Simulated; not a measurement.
# BNH6 (SMILES [BH3-][NH3+]) at PBE0/def2-TZVP

Aim: the electronic atomisation energy of BNH6 at PBE0/def2-TZVP, from 4 runs. 

Program for the calculation: unnamed code.

51 further runs of the same task are left out: 51 set aside as unsound or not needed.

## Step 1: The system as given

The species is BNH6 (8 atoms), meant as a singlet with charge 0. SMILES: `[BH3-][NH3+]`. The coordinates come from a PBE0-D4/def2-TZVP relaxation.

Bond lengths: B1–N2 1.639 Å, B1–H3 1.212 Å, B1–H4 1.212 Å, B1–H5 1.212 Å, N2–H6 1.015 Å, N2–H7 1.015 Å, N2–H8 1.015 Å. Some angles: B1–N2–H6 110.9°, B1–N2–H7 110.9°, B1–N2–H8 110.9°, N2–B1–H3 105.3°, N2–B1–H4 105.3°, N2–B1–H5 105.3°, H6–N2–H7 108.0°, H6–N2–H8 108.0°, H7–N2–H8 108.0°, H3–B1–H4 113.3°.

## Step 2: The energy at PBE0/def2-TZVP

The input, job.yaml:

```yaml
crystal:
  periodic: [false, false, false]
  atoms:
    - symbol: B
      position_ang: [-0.191300, 0.250800, -0.775400]
    - symbol: N
      position_ang: [0.206500, -0.255100, 0.731700]
    - symbol: H
      position_ang: [-0.078200, -0.728400, -1.481000]
    - symbol: H
      position_ang: [-1.332600, 0.649700, -0.687200]
    - symbol: H
      position_ang: [0.604400, 1.126600, -1.038400]
    - symbol: H
      position_ang: [0.140800, 0.507000, 1.398700]
    - symbol: H
      position_ang: [1.156600, -0.611300, 0.755300]
    - symbol: H
      position_ang: [-0.414000, -0.996500, 1.040500]
basis:
  gaussian:
    orbitals: def2-TZVP
hamiltonian:
  xc: pbe0
accuracy: high
output: {orbitals: {seedname: orbitals}}
```

Command:

```
dft run job.yaml --threads 1 --pin off --max-ram 3480MiB --events-out events.jsonl --progress --plain --runs-dir runs
```

The program printed:

```text
Warning: RAYON_NUM_THREADS=1 ignored (pool sized by the plan → 1); use --threads N
Functional definition: PBE0
  name "PBE0"
  parameter a = 0.25
  parameter kappa = 0.804
  parameter beta = 0.06672455060314922
  exchange = (1 - a)*pbe_x(kappa = kappa, mu = beta*pi^2/3) + a*exact_x
  correlation = pbe_c(beta = beta)
1878 factors; integrals over basis functions are off by at most 3.7e-9 eV
mean field evaluation 1: about -2256.8269 eV, gradient 4.9e1 eV
mean field evaluation 2: about -2255.1567 eV, gradient 5.7e1 eV
mean field evaluation 4: about -2262.2266 eV, gradient 1.8e0 eV
mean field evaluation 8: about -2262.2307 eV, gradient 2.7e-2 eV
mean field evaluation 16: about -2262.2307 eV, gradient 1.8e-7 eV
mean field -2262.23074431 eV, -83.1354464584 hartree, gradient 1.6e-8 eV, S^2 0.000000; 0 other end points of the search recorded, 0 dependent functions left out
reference -2262.23074708 eV, -83.1354465602 hartree; 9, 9 occupied and 89, 89 virtual orbitals, 1878 factors
Total energy: -2262.23074708 eV, -83.1354465602 hartree
```

Run time: 3.9 s. Hardware: 1 thread of Arm Neoverse V2, shared host; peak memory 0.24 GiB.

## Step 3: The B atom

The input, input.yaml:

```yaml
crystal:
  periodic: [false, false, false]
  atoms:
    - symbol: B
      position_ang: [0.000000, 0.000000, 0.000000]
basis:
  gaussian: {orbitals: def2-TZVP}
magnetization: {spin_polarized: true, initial_magnetization: 1}
hamiltonian: {xc: {name: PBE0}}
accuracy: high
```

Run the same way, it converges to -24.61828 Eh (log not shown).

## Step 4: The H atom

The input, job.yaml:

```yaml
crystal:
  periodic: [false, false, false]
  atoms:
    - {symbol: H, position_ang: [0.000000, 0.000000, 0.000000]}
basis:
  gaussian:
    orbitals: def2-TZVP
magnetization:
  spin_polarized: true
  initial_magnetization: 1
hamiltonian:
  xc: {name: PBE0}
accuracy: high
```

Command:

```
dft run job.yaml --threads 1 --pin off --max-ram 3480MiB --events-out events.jsonl --progress --plain --runs-dir runs
```

The program printed:

```text
Warning: RAYON_NUM_THREADS=1 ignored (pool sized by the plan → 1); use --threads N
Functional definition: PBE0
  name "PBE0"
  parameter a = 0.25
  parameter kappa = 0.804
  parameter beta = 0.06672455060314922
  exchange = (1 - a)*pbe_x(kappa = kappa, mu = beta*pi^2/3) + a*exact_x
  correlation = pbe_c(beta = beta)
21 factors; integrals over basis functions are off by at most 4.9e-8 eV
mean field evaluation 1: about -13.6333 eV, gradient 2.9e-1 eV
mean field evaluation 2: about -13.6346 eV, gradient 1.6e-2 eV
mean field evaluation 4: about -13.6339 eV, gradient 1.3e-3 eV
mean field evaluation 8: about -13.6339 eV, gradient 1.3e-8 eV
mean field -13.63389015 eV, -0.5010362216 hartree, gradient 1.3e-8 eV, S^2 0.750000; 0 other end points of the search recorded, 0 dependent functions left out
reference -13.63389203 eV, -0.5010362907 hartree; 1, 0 occupied and 5, 6 virtual orbitals, 21 factors
Total energy: -13.63389203 eV, -0.5010362907 hartree
```

Run time: 0.1 s. Hardware: 1 thread of Arm Neoverse V2, shared host.

## Step 5: The N atom

The input, input.yaml:

```yaml
crystal:
  periodic: [false, false, false]
  atoms:
    - {symbol: N, position_ang: [0.000000, 0.000000, 0.000000]}
basis:
  gaussian: {orbitals: def2-TZVP}
magnetization: {spin_polarized: true, initial_magnetization: 3}
hamiltonian: {xc: {name: PBE0}}
accuracy: high
```

Command:

```
dft run input.yaml --threads 1 --pin off --max-ram 3480MiB --events-out events.jsonl --progress --plain --runs-dir runs
```

The program printed:

```text
Warning: RAYON_NUM_THREADS=1 ignored (pool sized by the plan → 1); use --threads N
Functional definition: PBE0
  name "PBE0"
  parameter a = 0.25
  parameter kappa = 0.804
  parameter beta = 0.06672455060314922
  exchange = (1 - a)*pbe_x(kappa = kappa, mu = beta*pi^2/3) + a*exact_x
  correlation = pbe_c(beta = beta)
312 factors; integrals over basis functions are off by at most 3.3e-9 eV
mean field evaluation 1: about -1484.0714 eV, gradient 6.3e0 eV
mean field evaluation 2: about -1484.1660 eV, gradient 3.4e0 eV
mean field evaluation 4: about -1484.2131 eV, gradient 2.2e-1 eV
mean field evaluation 8: about -1484.2130 eV, gradient 5.3e-4 eV
mean field -1484.21295002 eV, -54.5438198774 hartree, gradient 9.3e-9 eV, S^2 3.752998; 0 other end points of the search recorded, 0 dependent functions left out
reference -1484.21295125 eV, -54.5438199228 hartree; 5, 2 occupied and 26, 29 virtual orbitals, 312 factors
Total energy: -1484.21295125 eV, -54.5438199228 hartree
```

It took 0.34 s on 1 thread of Arm Neoverse V2, shared host.

## Step 6: Results

Level: PBE0/def2-TZVP.

| quantity | value |
| --- | --- |
| molecule: total energy | -83.13545 Eh |
| molecule: HOMO energy | -7.78 eV |
| molecule: LUMO energy | -0.01 eV |
| molecule: HOMO–LUMO gap | 7.77 eV |
| B atom: total energy | -24.61828 Eh |
| B atom: ⟨S²⟩ | 0.754 |
| H atom: total energy | -0.50104 Eh |
| H atom: ⟨S²⟩ | 0.750 |
| N atom: total energy | -54.54382 Eh |
| N atom: ⟨S²⟩ | 3.753 |
| electronic atomisation energy | 26.317 eV |

Taking the molecule apart into free atoms costs 26.32 eV (607 kcal/mol), before zero-point energy and without spin-orbit coupling.
